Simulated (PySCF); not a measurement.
# C₅H₁₀O₃S: magnetic properties

Aim: compute the magnetic properties of C₅H₁₀O₃S (`COC1(S(C)(=O)=O)CC1`).

Programs: PySCF 2.14.0, with routines of our own; each step states its level. All values are computed. Atoms count from 0.

## Step 1: The system as given

19 atoms, charge 0, multiplicity 1; geometry from: GFN2-xTB.

## Step 2: Magnetic properties: GIAO PBE/pcSseg-1

Job settings and geometry (Å):

```
{"job": {"kind": "mag", "xc": "PBE", "basis": "pcSseg-1", "isotopologues": 0}, "charge": 0, "multiplicity": 1}
C     -1.399823    -1.752336    -0.469769
O     -0.940292    -0.859963     0.541886
C     -0.427712     0.322024     0.069691
S      1.286801     0.134871    -0.527078
C      2.155657    -0.521295     0.926384
O      1.814869     1.435737    -0.843477
O      1.325022    -0.865700    -1.562687
C     -1.228192     1.381577    -0.619913
C     -0.694119     1.615048     0.762883
H     -2.251329    -1.325014    -1.006251
H     -1.711067    -2.653890     0.053181
H     -0.600474    -1.980554    -1.176832
H      3.149200    -0.817012     0.615340
H      1.591488    -1.373150     1.282053
H      2.198677     0.264358     1.668209
H     -0.745713     1.889671    -1.440329
H     -2.289243     1.223053    -0.742330
H      0.142976     2.287174     0.870738
H     -1.386530     1.604652     1.590840
```

Method: GIAO PBE/pcSseg-1 magnetisability, rotational g tensor and spin-rotation constants, non-relativistic, gas phase.

The run is started by

```sh
$ OMP_NUM_THREADS=1 python excited_run.py task.json out
```

One launch serves the whole session: the jobs run in the order shown.

Standard output:

```text
coarse grid: 16512 points
cycle   1  E = -819.1098016279  dE =  1.846e+00  |g| = 1.405e+00  |ddm| = 4.126e+00
cycle   2  E = -817.2525269905  dE =  1.857e+00  |g| = 3.393e+00  |ddm| = 4.739e+00
cycle   3  E = -819.4105436261  dE = -2.158e+00  |g| = 4.940e-01  |ddm| = 4.062e+00
cycle   4  E = -819.4613716712  dE = -5.083e-02  |g| = 2.204e-01  |ddm| = 7.353e-01
cycle   5  E = -819.4701168246  dE = -8.745e-03  |g| = 8.736e-02  |ddm| = 2.397e-01
cycle   6  E = -819.4715184944  dE = -1.402e-03  |g| = 2.131e-02  |ddm| = 8.299e-02
cycle   7  E = -819.4715947267  dE = -7.623e-05  |g| = 7.984e-03  |ddm| = 2.142e-02
cycle   8  E = -819.4716060713  dE = -1.134e-05  |g| = 3.455e-03  |ddm| = 9.608e-03
cycle   9  E = -819.4716081057  dE = -2.034e-06  |g| = 1.020e-03  |ddm| = 3.651e-03
final grid: 155136 points
cycle  10  E = -819.5879836773  dE = -2.429e-06  |g| = 2.468e-02  |ddm| = 4.456e-02
cycle  11  E = -819.5875712392  dE =  4.124e-04  |g| = 5.177e-02  |ddm| = 6.252e-02
cycle  12  E = -819.5880960452  dE = -5.248e-04  |g| = 7.288e-03  |ddm| = 4.779e-02
cycle  13  E = -819.5881060040  dE = -9.959e-06  |g| = 9.725e-04  |ddm| = 5.984e-03
cycle  14  E = -819.5881061328  dE = -1.288e-07  |g| = 5.337e-04  |ddm| = 1.370e-03
cycle  15  E = -819.5881061935  dE = -6.075e-08  |g| = 7.768e-05  |ddm| = 6.341e-04
cycle  16  E = -819.5881061944  dE = -8.754e-10  |g| = 4.659e-05  |ddm| = 1.068e-04
cycle  17  E = -819.5881061948  dE = -3.695e-10  |g| = 1.606e-05  |ddm| = 5.032e-05
converged SCF energy = -819.5881061948

Magnetisability tensor (1e-30 J/T^2)
    -1456.39      -82.64       -4.84
      -82.64    -1454.56      -25.70
       -4.84      -25.70    -1518.41
isotropic -1476.45   principal values   -1552.30  -1505.76  -1371.29
isotropic susceptibility -88.914 1e-6 cm^3/mol

Inertial axes            a          b          c
rot. const./GHz      1.8980     1.4007     1.1171
chi total           -89.207    -86.612    -90.923
chi diamagnetic    -771.675   -979.569  -1196.628
chi paramagnetic    682.468    892.958   1105.705
quadrupole/D A        0.742     -0.204     -0.538
g nuclear            0.5912     0.5735     0.5714
g electronic        -0.6085    -0.5876    -0.5803
g total             -0.0173    -0.0141    -0.0089

Spin-rotation constants (kHz, H = +C I.J)
atom  isotope        aa         bb         cc
  9     1H       -0.081     -0.106     -0.049
 10     1H       -0.126     -0.036     -0.076
 11     1H       -0.007     -0.089     -0.072
 12     1H        0.034     -0.134     -0.124
 13     1H       -0.088     -0.060     -0.092
 14     1H       -0.227     -0.040     -0.051
 15     1H       -0.144     -0.132     -0.035
 16     1H        0.012     -0.156     -0.114
 17     1H       -0.070     -0.081     -0.124
 18     1H       -0.098     -0.143     -0.065
  0    13C*       0.452      0.272      0.225
  1    17O*      -0.159     -0.138     -0.089
  2    13C*       0.371      0.433      0.278
  3    33S*       0.830      0.515      0.464
  4    13C*       0.416      0.278      0.150
  5    17O*      -0.512     -0.296     -0.237
  7    13C*       0.200      0.175      0.188
* in the singly substituted isotopologue
```

Wall time 80 s (1 thread of Intel Xeon Platinum 8488C, shared host); peak memory 0.8 GiB.

From this job:

```
              quantity                      value
       magnetisability           -1476·10⁻³⁰ J/T²
  molar susceptibility         -88.9·10⁻⁶ cm³/mol
rotational g (a, b, c)  -0.0173, -0.0141, -0.0089
```

Orbitals, density, ELF and potential are computed afterwards from the orbital file.

Frontier orbitals at PBE/pcSseg-1, with the share of their density that lies nearest to each atom:

```
orbital  energy (eV)                     lies on
   HOMO        -6.11   O1 32 %; O6 15 %; O5 12 %
   LUMO         0.17  S3 19 %; H16 15 %; C2 14 %
```

ELF in a plane through or near 6 of the atoms.

Ten even steps from '0' (0.00) to '9' (1.00):
```
0000000000000000000000000000
0000000000000000000000000000
0000000000000000000000000000
0000000000000134200000000000
0000000000123799940000000000
0000000001455999950000000000
0000000101562499810000000000
0000003531242464000364000000
0000002430037984005999300000
0000000000144552027998200000
0000000001577530035475200000
0000002211744860179456520000
0000014654577750399954410000
0000001258851000199820000000
0000000289982000035200000000
0000000499993000000000000000
0000000079950000000000000000
0000000000000000000000000000
0000000000000000000000000000
0000000000000000000000000000
```
The map spans 11.6 Å across and 10.3 Å up, centred on the molecule. Atoms in the plane (x, y in Å): O1 (-0.8, -0.8), C8 (-0.5, 1.7), H10 (-1.6, -2.6), H13 (1.9, -1.3), H14 (2.6, 0.4), H17 (0.4, 2.4).

On the surface of density 0.002 e/bohr³ the electrostatic potential runs from -1.60 V near O6 to 1.10 V near H14.

## Step 3: Magnetic properties: GIAO HCTH407/pcSseg-1, grid 3

The job, as its differences from that of step 2:

```diff
@@ -1,2 +1,2 @@
-{"job": {"kind": "mag", "xc": "PBE", "basis": "pcSseg-1", "isotopologues": 0}, "charge": 0, "multiplicity": 1}
+{"job": {"kind": "mag", "xc": "HCTH407", "basis": "pcSseg-1", "grid": 3, "scf": {"aux": "def2-universal-jkfit"}}, "charge": 0, "multiplicity": 1}
 C     -1.399823    -1.752336    -0.469769
```

Method: GIAO HCTH407/pcSseg-1 magnetisability, rotational g tensor and spin-rotation constants, non-relativistic, gas phase.

Standard output:

```text
final grid: 229800 points
cycle   1  E = -819.8676236926  dE =  1.824e+00  |g| = 1.416e+00  |ddm| = 4.125e+00
cycle   2  E = -818.0243932391  dE =  1.843e+00  |g| = 3.352e+00  |ddm| = 4.757e+00
cycle   3  E = -820.1823370868  dE = -2.158e+00  |g| = 4.812e-01  |ddm| = 4.090e+00
cycle   4  E = -820.2304390355  dE = -4.810e-02  |g| = 2.255e-01  |ddm| = 7.398e-01
cycle   5  E = -820.2398263529  dE = -9.387e-03  |g| = 8.437e-02  |ddm| = 2.451e-01
cycle   6  E = -820.2411654711  dE = -1.339e-03  |g| = 2.055e-02  |ddm| = 8.154e-02
cycle   7  E = -820.2412366466  dE = -7.118e-05  |g| = 8.232e-03  |ddm| = 2.080e-02
cycle   8  E = -820.2412486833  dE = -1.204e-05  |g| = 3.583e-03  |ddm| = 9.925e-03
cycle   9  E = -820.2412509057  dE = -2.222e-06  |g| = 1.039e-03  |ddm| = 3.832e-03
cycle  10  E = -820.2412511247  dE = -2.190e-07  |g| = 2.485e-04  |ddm| = 1.208e-03
cycle  11  E = -820.2412511358  dE = -1.114e-08  |g| = 1.182e-04  |ddm| = 3.524e-04
cycle  12  E = -820.2412511392  dE = -3.346e-09  |g| = 2.424e-05  |ddm| = 1.389e-04
cycle  13  E = -820.2412511393  dE = -1.198e-10  |g| = 1.040e-05  |ddm| = 3.381e-05
converged SCF energy = -820.2412511393

Magnetisability tensor (1e-30 J/T^2)
    -1449.87      -81.33       -2.16
      -81.33    -1446.26      -23.86
       -2.16      -23.86    -1505.00
isotropic -1467.05   principal values   -1539.47  -1496.70  -1364.97
isotropic susceptibility -88.348 1e-6 cm^3/mol

Inertial axes            a          b          c
rot. const./GHz      1.8980     1.4007     1.1171
chi total           -88.830    -86.111    -90.102
chi diamagnetic    -770.657   -978.648  -1195.762
chi paramagnetic    681.828    892.537   1105.660
quadrupole/D A        0.601     -0.181     -0.420
g nuclear            0.5912     0.5735     0.5714
g electronic        -0.6080    -0.5873    -0.5802
g total             -0.0168    -0.0138    -0.0089

Spin-rotation constants (kHz, H = +C I.J)
atom  isotope        aa         bb         cc
  9     1H       -0.080     -0.105     -0.049
 10     1H       -0.125     -0.036     -0.075
 11     1H       -0.007     -0.088     -0.071
 12     1H        0.034     -0.133     -0.123
 13     1H       -0.088     -0.059     -0.092
 14     1H       -0.225     -0.040     -0.050
 15     1H       -0.143     -0.131     -0.034
 16     1H        0.013     -0.154     -0.113
 17     1H       -0.069     -0.079     -0.122
 18     1H       -0.097     -0.141     -0.064
  0    13C*       0.442      0.267      0.221
  1    17O*      -0.164     -0.140     -0.093
  2    13C*       0.358      0.420      0.270
  3    33S*       0.818      0.505      0.456
  4    13C*       0.404      0.271      0.149
  5    17O*      -0.492     -0.287     -0.229
  7    13C*       0.195      0.174      0.185
* in the singly substituted isotopologue
```

Run time: 83 s. Hardware: 1 thread of Intel Xeon Platinum 8488C, shared host; peak memory 0.76 GiB.

From this job:

```
              quantity                      value
       magnetisability           -1467·10⁻³⁰ J/T²
  molar susceptibility         -88.3·10⁻⁶ cm³/mol
rotational g (a, b, c)  -0.0168, -0.0138, -0.0089
```

## Step 4: Magnetic properties: GIAO HCTH407/6-31G

The job, as its differences from that of step 3:

```diff
@@ -1,4 +1,4 @@
-{"job": {"kind": "mag", "xc": "HCTH407", "basis": "pcSseg-1", "grid": 3, "scf": {"aux": "def2-universal-jkfit"}}, "charge": 0, "multiplicity": 1}
+{"job": {"kind": "mag", "xc": "HCTH407", "basis": "6-31G", "scf": {"max_cycle": 81}}, "charge": 0, "multiplicity": 1}
 C     -1.399823    -1.752336    -0.469769
-O     -0.940292    -0.859963     0.541886
+O     -0.480761     0.032410     1.553541
 C     -0.427712     0.322024     0.069691
```

With the program's defaults for keys left out, this is: GIAO HCTH407/6-31G magnetisability, rotational g tensor and spin-rotation constants, non-relativistic, gas phase.

Standard output:

```text
final grid: 155136 points
cycle   1  E = -819.1374926990  dE =  2.223e+00  |g| = 1.578e+00  |ddm| = 4.567e+00
cycle   2  E = -813.1085954156  dE =  6.029e+00  |g| = 4.876e+00  |ddm| = 1.064e+01
cycle   3  E = -819.3784985256  dE = -6.270e+00  |g| = 9.113e-01  |ddm| = 9.372e+00
cycle   4  E = -819.2800043180  dE =  9.849e-02  |g| = 1.076e+00  |ddm| = 3.013e+00
cycle   5  E = -819.4476365120  dE = -1.676e-01  |g| = 8.549e-01  |ddm| = 2.435e+00
cycle   6  E = -819.6777017673  dE = -2.301e-01  |g| = 2.850e-01  |ddm| = 1.748e+00
cycle   7  E = -819.6955837181  dE = -1.788e-02  |g| = 1.922e-01  |ddm| = 4.317e-01
cycle   8  E = -819.7020204430  dE = -6.437e-03  |g| = 1.078e-01  |ddm| = 2.470e-01
cycle   9  E = -819.7030040680  dE = -9.836e-04  |g| = 9.404e-02  |ddm| = 1.042e-01
cycle  10  E = -819.7022628495  dE =  7.412e-04  |g| = 9.101e-02  |ddm| = 9.394e-02
cycle  11  E = -819.7053191245  dE = -3.056e-03  |g| = 2.678e-02  |ddm| = 1.160e-01
cycle  12  E = -819.7055682559  dE = -2.491e-04  |g| = 7.882e-03  |ddm| = 6.081e-02
cycle  13  E = -819.7055854704  dE = -1.721e-05  |g| = 3.178e-03  |ddm| = 1.488e-02
cycle  14  E = -819.7055871375  dE = -1.667e-06  |g| = 1.163e-03  |ddm| = 5.679e-03
cycle  15  E = -819.7055876562  dE = -5.187e-07  |g| = 2.723e-04  |ddm| = 1.778e-03
cycle  16  E = -819.7055876761  dE = -1.988e-08  |g| = 1.253e-04  |ddm| = 3.334e-04
cycle  17  E = -819.7055876789  dE = -2.849e-09  |g| = 1.113e-04  |ddm| = 2.486e-04
cycle  18  E = -819.7055876809  dE = -2.017e-09  |g| = 5.444e-05  |ddm| = 2.263e-04
cycle  19  E = -819.7055876819  dE = -9.752e-10  |g| = 2.269e-05  |ddm| = 1.006e-04
converged SCF energy = -819.7055876819

Magnetisability tensor (1e-30 J/T^2)
    -1017.80     -100.07      -77.35
     -100.07    -1415.06      -46.99
      -77.35      -46.99    -1329.17
isotropic -1254.01   principal values   -1469.56  -1310.70   -981.78
isotropic susceptibility -75.518 1e-6 cm^3/mol

Inertial axes            a          b          c
rot. const./GHz      1.7621     1.3322     1.1739
chi total           -59.651    -87.848    -79.055
chi diamagnetic    -822.042  -1018.498  -1148.119
chi paramagnetic    762.391    930.649   1069.063
quadrupole/D A       -0.451     -0.287      0.738
g nuclear            0.5902     0.5691     0.5726
g electronic        -0.6311    -0.5825    -0.5896
g total             -0.0410    -0.0134    -0.0170

Spin-rotation constants (kHz, H = +C I.J)
atom  isotope        aa         bb         cc
  9     1H       -0.049     -0.143     -0.008
 10     1H       -0.159     -0.039     -0.029
 11     1H        0.102     -0.115     -0.114
 12     1H        0.066     -0.178     -0.136
 13     1H       -0.142     -0.046     -0.093
 14     1H       -0.217     -0.011     -0.093
 15     1H       -0.132     -0.149     -0.015
 16     1H        0.036     -0.150     -0.110
 17     1H       -0.052     -0.025     -0.156
 18     1H        0.081     -0.123     -0.083
  0    13C*       0.783      0.231      0.415
  1    17O*       0.963     -0.477     -0.849
  2    13C*       0.490      0.357      0.367
  3    33S*       0.698      0.393      0.452
  4    13C*       0.347      0.236      0.137
  5    17O*      -0.346     -0.307     -0.203
  7    13C*       0.331      0.138      0.219
* in the singly substituted isotopologue
```

Wall time 44 s (1 thread of Intel Xeon Platinum 8488C, shared host); peak memory 0.59 GiB.

The run ended normally, but its values are not to be used for the molecule: one atom of the first bond was moved so that the bond is 2.0 times as long.

## Step 5: Magnetic properties side by side

```
                        level  ξ (10⁻³⁰ J/T²)     g(a)     g(b)  gap (eV)  functions  time
            GIAO PBE/pcSseg-1           -1476  -0.0173  -0.0141      6.28        210  80 s
GIAO HCTH407/pcSseg-1, grid 3           -1467  -0.0168  -0.0138      6.29        210  83 s
```

## Step 6: Summary of results

| quantity | value |
| --- | --- |
| magnetisability (step 2, GIAO PBE/pcSseg-1) | -1476·10⁻³⁰ J/T² |
| molar susceptibility (step 2, GIAO PBE/pcSseg-1) | -88.9·10⁻⁶ cm³/mol |
| rotational g (a, b, c) (step 2, GIAO PBE/pcSseg-1) | -0.0173, -0.0141, -0.0089 |
| surface potential, least and greatest | -1.60 V and 1.10 V |
| magnetisability over the levels | -1476 to -1467·10⁻³⁰ J/T² |
| runs | 0 failed, 1 ended on unsound input |

In words: The magnetisability spreads by 0.6 % over 2 levels of like cost. Two levels can agree by chance, so this spread shows no convergence. Vibrational averaging and real surroundings are missing from these values.
